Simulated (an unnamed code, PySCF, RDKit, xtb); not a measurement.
# C3H6BF: which of the isomers drawn lies lowest?, part 2 of 2

Which of a sample of isomers of C3H6BF is the most stable in the gas at 298.15 K, and what are its properties? The sample is small against all isomers, and the most stable one of this formula need not be in it.

xtb, the unnamed code and PySCF; isolated molecules.

## Step 11: c077c at CCSD(T)/def2-SVP

input.yaml reads:

```yaml
crystal:
  periodic: [false, false, false]
  atoms:
    - {symbol: C, position_ang: [-0.941704, 0.496608, -0.409004]}
    - {symbol: C, position_ang: [-2.012056, 0.139723, 0.627648]}
    - {symbol: C, position_ang: [-2.231017, -0.240577, -0.785650]}
    - {symbol: B, position_ang: [-0.814161, 1.971753, -0.825489]}
    - {symbol: F, position_ang: [-1.921992, 2.720059, -0.855168]}
    - {symbol: H, position_ang: [0.220827, 2.520797, -1.133368]}
    - {symbol: H, position_ang: [-0.038098, -0.121092, -0.382804]}
    - {symbol: H, position_ang: [-1.751200, -0.641242, 1.347709]}
    - {symbol: H, position_ang: [-2.601908, 0.965218, 1.038026]}
    - {symbol: H, position_ang: [-2.973827, 0.319261, -1.362366]}
    - {symbol: H, position_ang: [-2.125690, -1.291678, -1.069440]}
basis:
  gaussian:
    orbitals: def2-SVP
magnetization:
  spin_polarized: false
correlation:
  method: ccsd_t
  frozen_orbitals: {F: 1, B: 1, H: 0, C: 1}
```

The run is started by

```sh
$ dft run input.yaml --threads 2 --pin off --max-ram 4350MiB --events-out events.jsonl --progress --plain --runs-dir runs
```

The program printed (excerpt; [...] marks lines left out):

```text
Warning: RAYON_NUM_THREADS=2 ignored (pool sized by the plan → 2); use --threads N
Functional definition: HF
  name "HF"
[...]
1019 factors; integrals over basis functions are off by at most 1.1e-3 eV
[...]
mean field -6559.75238745 eV, -241.0664538788 hartree, gradient 6.3e-7 eV, S^2 0.000000; 0 other end points of the search recorded, 0 dependent functions left out
5 core orbitals not correlated: weight in the atoms' cores, before any rotation towards them, 1.000 or more for the frozen orbitals, at most 0.000 for the correlated occupied ones
reference -6559.75238745 eV, -241.0664538788 hartree; 14, 14 occupied and 81, 81 virtual orbitals, 1019 factors
second order -18.52933616 eV of doubles, -0.00000000 eV of singles
cycle   1  -19.16531274 eV  change   -6.4e-1 eV  update   9.4e-2
[...]
cycle   9  -19.72606854 eV  change   -8.9e-6 eV  update   1.3e-5
perturbative correction -0.56124647 eV, -0.0206254273 hartree
Total energy: -6580.03970246 eV, -241.8119989543 hartree
```

Wall time 6.9 s (2 threads of Intel Xeon at 2.70GHz, shared host).

## Step 12: The ranking

Energies in kcal/mol from c001a; G adds the thermal terms to the CCSD(T)/def2-SVP + MP2/def2-TZVPP - MP2/def2-SVP energy. The columns left of the relaxed level are at the tight-binding geometries.

```
 label    SMILES     spin  r2SCAN-D4/def2-SVP  r2SCAN-D4/def2-SVP, relaxed  HF/def2-SVP  MP2/def2-SVP  CCSD(T)/def2-SVP + MP2/def2-TZVPP - MP2/def2-SVP     G  share at equilibrium     T1
 c001a  C/C=C/BF  singlet                 0.0                          0.0          0.0           0.0                                               0.0   0.0               100.0 %  0.013
 c077c   FBC1CC1  singlet                 4.2                          6.4         10.6           5.3                                               8.5   9.8               < 0.1 %  0.011
c001at  C/C=C/BF  triplet                81.5                         54.8         41.2          66.3                                              65.9  61.3               < 0.1 %  0.014
```

Lowest found: c001a, `C/C=C/BF`, a singlet of point group Cs. Bond lengths: C1–C2 1.489 Å, C2–C3 1.353 Å, C3–B4 1.538 Å, B4–F5 1.333 Å, C1–H6 1.104 Å, C1–H7 1.100 Å, C1–H8 1.104 Å, C2–H9 1.101 Å, C3–H10 1.100 Å, B4–H11 1.214 Å. Some angles: C1–C2–C3 126.6°, C2–C3–B4 120.3°, C3–B4–F5 120.5°, C1–C2–H9 115.7°, C3–C2–H9 117.7°, C2–C1–H6 110.6°, C2–C1–H7 112.2°, C2–C1–H8 110.6°, C2–C3–H10 118.4°, B4–C3–H10 121.3°.

```xyz
11

C    -0.4696    1.6109   -1.4182
C    -1.3271    1.0936   -0.3167
C    -1.9486   -0.1069   -0.2755
B    -2.8041   -0.4965    0.9413
F    -3.4175   -1.6792    0.9867
H    -0.8733    2.5600   -1.8123
H    -0.3802    0.8935   -2.2470
H     0.5419    1.8485   -1.0442
H    -1.4582    1.7683    0.5436
H    -1.8247   -0.7890   -1.1295
H    -2.9539    0.2421    1.8930
```

## Step 13: Density, orbitals and dipole (PBE0/def2-TZVPD)

input.yaml reads:

```yaml
crystal:
  periodic: [false, false, false]
  atoms:
    - {symbol: C, position_ang: [-0.469573, 1.610910, -1.418185]}
    - {symbol: C, position_ang: [-1.327136, 1.093646, -0.316697]}
    - {symbol: C, position_ang: [-1.948627, -0.106902, -0.275549]}
    - {symbol: B, position_ang: [-2.804123, -0.496484, 0.941276]}
    - {symbol: F, position_ang: [-3.417477, -1.679202, 0.986671]}
    - {symbol: H, position_ang: [-0.873347, 2.560046, -1.812287]}
    - {symbol: H, position_ang: [-0.380182, 0.893544, -2.247008]}
    - {symbol: H, position_ang: [0.541865, 1.848488, -1.044229]}
    - {symbol: H, position_ang: [-1.458213, 1.768266, 0.543594]}
    - {symbol: H, position_ang: [-1.824703, -0.789020, -1.129508]}
    - {symbol: H, position_ang: [-2.953879, 0.242089, 1.893037]}
basis:
  gaussian:
    orbitals: def2-TZVPD
hamiltonian:
  xc: {name: PBE0}
output: {forces: true, orbitals: {seedname: orbitals}}
```

The run is started by

```sh
$ dft run input.yaml --threads 2 --pin off --max-ram 4350MiB --events-out events.jsonl --progress --plain --runs-dir runs
```

The program printed (excerpt; [...] marks lines left out):

```text
Warning: RAYON_NUM_THREADS=2 ignored (pool sized by the plan → 2); use --threads N
Functional definition: PBE0
  name "PBE0"
[...]
1190 factors; their error is unknown
[...]
mean field -6598.12892551 eV, -242.4767656402 hartree, gradient 1.3e-5 eV, S^2 0.000000; 0 other end points of the search recorded, 0 dependent functions left out
[...]
reference -6598.12896873 eV, -242.4767672283 hartree; 19, 19 occupied and 223, 223 virtual orbitals, 1190 factors
Total energy: -6598.12896873 eV, -242.4767672283 hartree
Atom 0 at    -0.469573     1.610910    -1.418185 Å, force     0.100050     0.067412    -0.121218 eV/Å
Atom 1 at    -1.327136     1.093646    -0.316697 Å, force    -0.276051    -0.327664     0.208025 eV/Å
Atom 2 at    -1.948627    -0.106902    -0.275549 Å, force     0.265643     0.355555    -0.162657 eV/Å
Atom 3 at    -2.804123    -0.496484     0.941276 Å, force     0.030857     0.122122     0.055045 eV/Å
Atom 4 at    -3.417477    -1.679202     0.986671 Å, force     0.068334     0.137934     0.000040 eV/Å
Atom 5 at    -0.873347     2.560046    -1.812287 Å, force     0.080759    -0.261188     0.103645 eV/Å
Atom 6 at    -0.380182     0.893544    -2.247008 Å, force    -0.033192     0.188754     0.235865 eV/Å
Atom 7 at     0.541865     1.848488    -1.044229 Å, force    -0.266367    -0.085991    -0.084235 eV/Å
Atom 8 at    -1.458213     1.768266     0.543594 Å, force     0.036890    -0.226183    -0.274939 eV/Å
Atom 9 at    -1.824703    -0.789020    -1.129508 Å, force    -0.035744     0.209204     0.257875 eV/Å
Atom 10 at    -2.953879     0.242089     1.893037 Å, force     0.028821    -0.179956    -0.217445 eV/Å
Dipole moment:     0.327390     0.387682    -0.246331 e Å
```

It took 5.7 s on 2 threads of Intel Xeon at 2.70GHz, shared host; peak memory 0.6 GiB.

## Step 14: Frequencies after a tight-binding relaxation (GFN2-xTB)

start.xyz reads:

```xyz
11
c001a
C     -0.469573     1.610910    -1.418185
C     -1.327136     1.093646    -0.316697
C     -1.948627    -0.106902    -0.275549
B     -2.804123    -0.496484     0.941276
F     -3.417477    -1.679202     0.986671
H     -0.873347     2.560046    -1.812287
H     -0.380182     0.893544    -2.247008
H      0.541865     1.848488    -1.044229
H     -1.458213     1.768266     0.543594
H     -1.824703    -0.789020    -1.129508
H     -2.953879     0.242089     1.893037
```

The run is started by

```sh
$ xtb start.xyz --gfn 2 --ohess tight
```

The program printed (excerpt; [...] marks lines left out):

```text
* xtb version 6.7.1
[...]
          :  # basis functions                  26          :
[...]
          :  # electrons                        28          :
[...]
          :  Hamiltonian                  GFN2-xTB          :
[...]
          :  net charge                          0          :
          :  unpaired electrons                  0          :
[...]
   *** convergence criteria satisfied after 12 iterations ***
[...]
   *** GEOMETRY OPTIMIZATION CONVERGED AFTER 8 ITERATIONS ***
[...]
   *** convergence criteria satisfied after 3 iterations ***
[...]
         ::                     SUMMARY                     ::
         :::::::::::::::::::::::::::::::::::::::::::::::::::::
         :: total energy             -15.462718360246 Eh    ::
         :: gradient norm              0.000144866530 Eh/a0 ::
         :: HOMO-LUMO gap              3.793221133317 eV    ::
         ::.................................................::
         :: SCC energy               -15.655706565797 Eh    ::
         :: -> isotropic ES            0.035738046583 Eh    ::
         :: -> anisotropic ES          0.003001900285 Eh    ::
         :: -> anisotropic XC          0.004659265173 Eh    ::
         :: -> dispersion             -0.004743914794 Eh    ::
         :: repulsion energy           0.192988205551 Eh    ::
         :: add. restraining           0.000000000000 Eh    ::
         :: total charge              -0.000000000000 e     ::
         :::::::::::::::::::::::::::::::::::::::::::::::::::::
[...]
        14        2.0000           -0.4093703             -11.1395 (HOMO)
        15                         -0.2699719              -7.3463 (LUMO)
[...]
molecular dipole:
                 x           y           z       tot (Debye)
 q only:        0.577       0.766      -0.357
   full:        0.603       0.751      -0.420       2.671
molecular quadrupole (traceless):
[...]
          | TOTAL ENERGY              -15.462718360245 Eh   |
          | TOTAL ENTHALPY            -15.371781753270 Eh   |
          | TOTAL FREE ENERGY         -15.408633993183 Eh   |
          | GRADIENT NORM               0.000144931101 Eh/α |
[...]
```

## Step 15: Electronic excitations (TD-PBE0/def2-SVPD)

An in-house driver calls PySCF's response routines at TD-PBE0/def2-SVPD; it has no typed input.

The program printed:

```text
coarse grid: 9152 points
cycle   1  E = -242.1331025758  dE =  2.846e-01  |g| = 4.685e-01  |ddm| = 4.947e+00
cycle   2  E = -242.1003929502  dE =  3.271e-02  |g| = 6.560e-01  |ddm| = 1.251e+00
cycle   3  E = -242.1790887484  dE = -7.870e-02  |g| = 7.549e-02  |ddm| = 6.433e-01
cycle   4  E = -242.1802879965  dE = -1.199e-03  |g| = 2.513e-02  |ddm| = 1.254e-01
cycle   5  E = -242.1804419168  dE = -1.539e-04  |g| = 8.821e-03  |ddm| = 4.959e-02
cycle   6  E = -242.1804610851  dE = -1.917e-05  |g| = 2.842e-03  |ddm| = 1.361e-02
cycle   7  E = -242.1804629938  dE = -1.909e-06  |g| = 4.025e-04  |ddm| = 3.999e-03
final grid: 88672 points
cycle   8  E = -242.2141519538  dE = -3.047e-05  |g| = 5.422e-03  |ddm| = 9.425e-02
cycle   9  E = -242.2141507254  dE =  1.228e-06  |g| = 5.855e-03  |ddm| = 1.654e-02
cycle  10  E = -242.2141600858  dE = -9.360e-06  |g| = 5.085e-04  |ddm| = 8.440e-03
cycle  11  E = -242.2141601447  dE = -5.898e-08  |g| = 2.410e-04  |ddm| = 1.149e-03
cycle  12  E = -242.2141601594  dE = -1.465e-08  |g| = 6.029e-05  |ddm| = 3.556e-04
cycle  13  E = -242.2141601603  dE = -9.281e-10  |g| = 9.696e-06  |ddm| = 1.177e-04
converged SCF energy = -242.2141601603

Static polarisability (au): isotropic 54.810, principal 38.717 49.586 76.127

Singlet excitations
state   eV       nm        f      main configurations
  1   5.6424    219.7   0.00147   H-1->L 0.99
  2   6.1325    202.2   0.45125   H->L 0.96
  3   7.1908    172.4   0.00197   H-2->L 0.97
  4   7.6014    163.1   0.01027   H->L+1 0.97
  5   7.9304    156.3   0.00240   H-3->L 0.91
  6   8.1385    152.3   0.00041   H->L+4 0.70, H->L+2 0.28
  7   8.2714    149.9   0.02397   H->L+2 0.71, H->L+4 0.28
  8   8.4078    147.5   0.06577   H->L+3 0.92

Triplet excitations (Tamm-Dancoff, eV): 3.7267 5.1616 6.7107
```

The roots found:

| excited state | energy (eV) | strength |
| --- | --- | --- |
| 1 | 5.642 | 0.0015 |
| 2 | 6.133 | 0.4512 |
| 3 | 7.191 | 0.0020 |
| 4 | 7.601 | 0.0103 |
| 5 | 7.930 | 0.0024 |
| 6 | 8.139 | 0.0004 |
| 7 | 8.271 | 0.0240 |
| 8 | 8.408 | 0.0658 |

## Step 16: NMR shieldings (GIAO PBE0/pcSseg-1)

An in-house driver calls PySCF's response routines at GIAO PBE0/pcSseg-1; it has no typed input.

The program printed:

```text
coarse grid: 9152 points
cycle   1  E = -242.2730800707  dE =  3.227e-01  |g| = 5.021e-01  |ddm| = 2.758e+00
cycle   2  E = -242.2390348755  dE =  3.405e-02  |g| = 7.052e-01  |ddm| = 8.809e-01
cycle   3  E = -242.3223778682  dE = -8.334e-02  |g| = 7.771e-02  |ddm| = 5.318e-01
cycle   4  E = -242.3236223257  dE = -1.244e-03  |g| = 2.547e-02  |ddm| = 7.681e-02
cycle   5  E = -242.3237714308  dE = -1.491e-04  |g| = 8.974e-03  |ddm| = 2.673e-02
cycle   6  E = -242.3237906444  dE = -1.921e-05  |g| = 3.025e-03  |ddm| = 8.438e-03
cycle   7  E = -242.3237927715  dE = -2.127e-06  |g| = 3.965e-04  |ddm| = 2.508e-03
final grid: 88672 points
cycle   8  E = -242.3571642772  dE = -3.257e-05  |g| = 5.798e-03  |ddm| = 2.120e-02
cycle   9  E = -242.3571631801  dE =  1.097e-06  |g| = 6.178e-03  |ddm| = 9.829e-03
cycle  10  E = -242.3571729156  dE = -9.736e-06  |g| = 5.129e-04  |ddm| = 5.009e-03
cycle  11  E = -242.3571729708  dE = -5.515e-08  |g| = 2.722e-04  |ddm| = 6.544e-04
cycle  12  E = -242.3571729894  dE = -1.861e-08  |g| = 6.318e-05  |ddm| = 2.348e-04
cycle  13  E = -242.3571729904  dE = -9.782e-10  |g| = 8.657e-06  |ddm| = 5.245e-05
converged SCF energy = -242.3571729904

GIAO shielding tensors (ppm)
atom      isotropic    diamagn.    paramagn.     s11        s22        s33       span
  0 C      158.207     248.352     -90.145    142.349    151.197    181.076     38.727
  1 C        6.198     257.220    -251.021   -131.805     -6.363    156.763    288.568
  2 C       44.353     257.042    -212.689    -61.737     40.838    153.958    215.695
  3 B       53.001     191.800    -138.799     14.360     61.624     83.018     68.658
  4 F      200.825     464.750    -263.925     16.882    113.733    471.860    454.978
  5 H       29.092      26.769       2.322     25.886     27.000     34.388      8.502
  6 H       29.208      30.307      -1.099     25.912     28.500     33.213      7.301
  7 H       29.091      30.426      -1.335     25.891     26.991     34.390      8.499
  8 H       24.079      32.038      -7.959     20.967     23.642     27.629      6.662
  9 H       25.046      32.436      -7.389     21.346     25.132     28.662      7.315
 10 H       26.086      28.300      -2.214     24.645     25.630     27.983      3.338
```

Isotropic shieldings, averaged over atoms that the bond graph makes equivalent (absolute, not shifts):

```csv
atoms,shielding (ppm)
C1,158.2
C2,6.2
C3,44.4
B4,53.0
F5,200.8
"H6, H7, H8",29.13
H9,24.08
H10,25.05
H11,26.09
```

## Step 17: The cation at the same geometry (PBE0/def2-TZVPD)

input.yaml: that of step 13 with these lines changed.

```diff
@@ -17,4 +17,7 @@
     orbitals: def2-TZVPD
+total_charge: 1
+magnetization:
+  spin_polarized: true
+  initial_magnetization: 1
 hamiltonian:
   xc: {name: PBE0}
-output: {forces: true, orbitals: {seedname: orbitals}}
```

The run is started by

```sh
$ dft run input.yaml --threads 2 --pin off --max-ram 4350MiB --events-out events.jsonl --progress --plain --runs-dir runs
```

The program printed:

```text
Warning: RAYON_NUM_THREADS=2 ignored (pool sized by the plan → 2); use --threads N
Functional definition: PBE0
  name "PBE0"
  parameter a = 0.25
  parameter kappa = 0.804
  parameter beta = 0.06672455060314922
  exchange = (1 - a)*pbe_x(kappa = kappa, mu = beta*pi^2/3) + a*exact_x
  correlation = pbe_c(beta = beta)
1190 factors; their error is unknown
mean field evaluation 1: about -6573.0885 eV, gradient 5.7e1 eV
mean field evaluation 2: about -6549.1784 eV, gradient 8.6e1 eV
mean field evaluation 4: about -6586.6893 eV, gradient 9.3e0 eV
mean field evaluation 8: about -6587.2177 eV, gradient 1.4e0 eV
mean field evaluation 16: about -6588.0095 eV, gradient 5.7e-2 eV
mean field -6588.00954576 eV, -242.1048852935 hartree, gradient 1.9e-5 eV, S^2 0.752776; 2 other end points of the search recorded, 0 dependent functions left out
reference -6588.00958443 eV, -242.1048867144 hartree; 19, 18 occupied and 223, 224 virtual orbitals, 1190 factors
Total energy: -6588.00958443 eV, -242.1048867144 hartree
```

Wall time 12 s (2 threads of Intel Xeon at 2.70GHz, shared host); peak memory 0.69 GiB.

Difference from the parent: 10.12 eV.

## Step 18: The anion at the same geometry (PBE0/def2-TZVPD)

input.yaml reads:

```yaml
crystal:
  periodic: [false, false, false]
  atoms:
    - symbol: C
      position_ang: [-0.469573, 1.610910, -1.418185]
    - symbol: C
      position_ang: [-1.327136, 1.093646, -0.316697]
    - symbol: C
      position_ang: [-1.948627, -0.106902, -0.275549]
    - symbol: B
      position_ang: [-2.804123, -0.496484, 0.941276]
    - symbol: F
      position_ang: [-3.417477, -1.679202, 0.986671]
    - symbol: H
      position_ang: [-0.873347, 2.560046, -1.812287]
    - symbol: H
      position_ang: [-0.380182, 0.893544, -2.247008]
    - symbol: H
      position_ang: [0.541865, 1.848488, -1.044229]
    - symbol: H
      position_ang: [-1.458213, 1.768266, 0.543594]
    - symbol: H
      position_ang: [-1.824703, -0.789020, -1.129508]
    - symbol: H
      position_ang: [-2.953879, 0.242089, 1.893037]
basis:
  gaussian: {orbitals: def2-TZVPD}
total_charge: -1
magnetization: {spin_polarized: true, initial_magnetization: 1}
hamiltonian: {xc: pbe0}
scf: {lower_state_search: "off"}
```

The run is started by

```sh
$ dft run input.yaml --threads 2 --pin off --max-ram 4350MiB --events-out events.jsonl --progress --plain --runs-dir runs
```

The program printed (excerpt; [...] marks lines left out):

```text
Warning: RAYON_NUM_THREADS=2 ignored (pool sized by the plan → 2); use --threads N
Functional definition: PBE0
  name "PBE0"
[...]
1190 factors; their error is unknown
[...]
mean field -6597.71498317 eV, -242.4615535395 hartree, gradient 1.9e-6 eV, S^2 0.764227; 0 other end points of the search recorded, 0 dependent functions left out
reference -6597.71502935 eV, -242.4615552369 hartree; 20, 19 occupied and 222, 223 virtual orbitals, 1190 factors
Total energy: -6597.71502935 eV, -242.4615552369 hartree
Checks for a lower state left out: stability, starts, cluster_reference, orbital_swaps, neighbouring_geometries, increment
```

Wall time 5.4 s (2 threads of Intel Xeon at 2.70GHz, shared host); peak memory 0.65 GiB.

Parent less the species with the added electron: -0.41 eV. The extra electron isn't bound at this geometry, so the number measures the basis, not the molecule.

## Step 19: The triplet at the same geometry (PBE0/def2-TZVPD)

input.yaml reads:

```yaml
crystal:
  periodic: [false, false, false]
  atoms:
    - {symbol: C, position_ang: [-0.469573, 1.610910, -1.418185]}
    - {symbol: C, position_ang: [-1.327136, 1.093646, -0.316697]}
    - {symbol: C, position_ang: [-1.948627, -0.106902, -0.275549]}
    - {symbol: B, position_ang: [-2.804123, -0.496484, 0.941276]}
    - {symbol: F, position_ang: [-3.417477, -1.679202, 0.986671]}
    - {symbol: H, position_ang: [-0.873347, 2.560046, -1.812287]}
    - {symbol: H, position_ang: [-0.380182, 0.893544, -2.247008]}
    - {symbol: H, position_ang: [0.541865, 1.848488, -1.044229]}
    - {symbol: H, position_ang: [-1.458213, 1.768266, 0.543594]}
    - {symbol: H, position_ang: [-1.824703, -0.789020, -1.129508]}
    - {symbol: H, position_ang: [-2.953879, 0.242089, 1.893037]}
basis:
  gaussian:
    orbitals: def2-TZVPD
magnetization:
  spin_polarized: true
  initial_magnetization: 2
hamiltonian:
  xc: pbe0
```

The run is started by

```sh
$ dft run input.yaml --threads 2 --pin off --max-ram 4350MiB --events-out events.jsonl --progress --plain --runs-dir runs
```

The program printed:

```text
Warning: RAYON_NUM_THREADS=2 ignored (pool sized by the plan → 2); use --threads N
Functional definition: PBE0
  name "PBE0"
  parameter a = 0.25
  parameter kappa = 0.804
  parameter beta = 0.06672455060314922
  exchange = (1 - a)*pbe_x(kappa = kappa, mu = beta*pi^2/3) + a*exact_x
  correlation = pbe_c(beta = beta)
1190 factors; their error is unknown
mean field evaluation 1: about -6580.9279 eV, gradient 4.8e1 eV
mean field evaluation 2: about -6527.8890 eV, gradient 9.4e1 eV
mean field evaluation 4: about -6592.7410 eV, gradient 1.8e1 eV
mean field evaluation 8: about -6594.4540 eV, gradient 4.0e-1 eV
mean field evaluation 16: about -6594.4440 eV, gradient 5.3e-3 eV
mean field -6594.44398255 eV, -242.3413464841 hartree, gradient 6.3e-5 eV, S^2 2.007469; 0 other end points of the search recorded, 0 dependent functions left out
reference -6594.44402699 eV, -242.3413481172 hartree; 20, 18 occupied and 222, 224 virtual orbitals, 1190 factors
Total energy: -6594.44402699 eV, -242.3413481172 hartree
```

Wall time 7.5 s (2 threads of Intel Xeon at 2.70GHz, shared host); peak memory 0.7 GiB.

It lies 3.68 eV above the singlet.

## Step 20: Summary of results

What follows sums up all 2 parts.

| quantity | value |
| --- | --- |
| lowest structure found | C/C=C/BF, singlet, Cs |
| next finalist | FBC1CC1, singlet, 9.8 kcal/mol higher in G |
| share at equilibrium, among the finalists | 100.0 % |
| funnel | 9 starts, 7 minima at GFN2-xTB, 6 screening runs, 3 relaxed, 3 ranked |
| harmonic wavenumbers, lowest and highest (r2SCAN-D4/def2-SVP) | 104 and 3147 cm⁻¹ |
| rotational constants, same geometry | 1.007, 0.06466, 0.06145 cm⁻¹ |
| dipole moment (PBE0/def2-TZVPD) | 2.71 D |
| HOMO energy (PBE0/def2-TZVPD) | -7.99 eV |
| LUMO energy (PBE0/def2-TZVPD) | -1.43 eV |
| HOMO–LUMO gap (PBE0/def2-TZVPD) | 6.56 eV |
| lowest excitation (TD-PBE0/def2-SVPD) | 5.64 eV (f = 0.001) |
| strongest of the states computed, same level | 6.13 eV (f = 0.451) |
| lowest triplet excitation, same level, Tamm-Dancoff | 3.73 eV |
| vertical ionisation energy | 10.12 eV |
| vertical electron affinity | -0.41 eV (unbound: the value depends on the basis) |
| vertical triplet less singlet | +3.68 eV |

What this shows: The lowest structure found is `C/C=C/BF`. The margin of 9.8 kcal/mol over the next finalist is beyond the usual error of the last level; it says nothing of structures that weren't ranked. r2SCAN-D4/def2-SVP, r2SCAN-D4/def2-SVP, relaxed, HF/def2-SVP and MP2/def2-SVP already put its bonding pattern lowest among the structures in one piece. Lowest found is not proven lowest: the search is finite, and each finalist counts with one conformer. Only 5 drawn patterns were tried, so whole families of isomers are missing, and the result ranks this sample alone.
